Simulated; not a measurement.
# MnNiGe: the cost of one run

Program: an electronic-structure code. Level of theory: DFT PBE, scalar-relativistic, plane waves, PAW. These are calculated values, not measurements.

### Step 1. Starting point

Symmetry: P4/mmm, No. 123, tetragonal system. Conventional cell: a = 3.278 Å, b = 3.278 Å, c = 4.421 Å, α = 90.00°, β = 90.00°, γ = 90.00°. Mn (site symmetry 4/mmm) has 2 Ge at 2.21 Å as nearest neighbours. Around Ni (site symmetry 4/mmm) lie 4 Ge at 2.32 Å. Around Ge (site symmetry 4/mmm) lie 2 Mn at 2.21 Å and 4 Ni at 2.32 Å.

As a file:

```
CELL_PARAMETERS angstrom
3.27759 0.00000 0.00000
0.00000 3.27759 0.00000
0.00000 0.00000 4.42081
ATOMIC_POSITIONS crystal
Mn 0.00000 0.00000 0.50000
Ni 0.50000 0.50000 0.00000
Ge 0.00000 0.00000 0.00000
```

A structure generator made this guess: random cell by space group and Wyckoff sites (P4/mmm, No. 123). Lengths come from tabulated atomic sizes and are only a guess.

### Step 2. A first look at the guess

input.yaml reads:

```yaml
crystal:
  lattice:
    - [3.27758515, 0.0, 0.0]
    - [0.0, 3.27758515, 0.0]
    - [0.0, 0.0, 4.4208131]
  atoms:
    - { symbol: Mn, position: [0.0, 0.0, 0.5], spin: 4.0 }
    - { symbol: Ni, position: [0.5, 0.5, 0.0], spin: -2.0 }
    - { symbol: Ge, position: [0.0, 0.0, 0.0] }
basis:
  ecutwfc: 420
kpoints:
  mp_grid: { grid: [6, 6, 4] }
hamiltonian:
  xc: pbe
scf:
  occupations: { method: gaussian, width: 0.1 }
  lower_state_search: "off"
output:
  forces: true
  stress: true
  eigenvalues: true
  populations: true
magnetization:
  spin_polarized: true
```

Run with:

```console
> dft run input.yaml --threads 1 --pin off --max-ram 2560MiB --backend cpu --events-out ev --progress --plain --runs-dir out
```

Q: Estimate wall time and peak memory on 1 thread of Intel Xeon at 2.70GHz, shared host.

About 14 s, with a peak of 0.42 GiB.
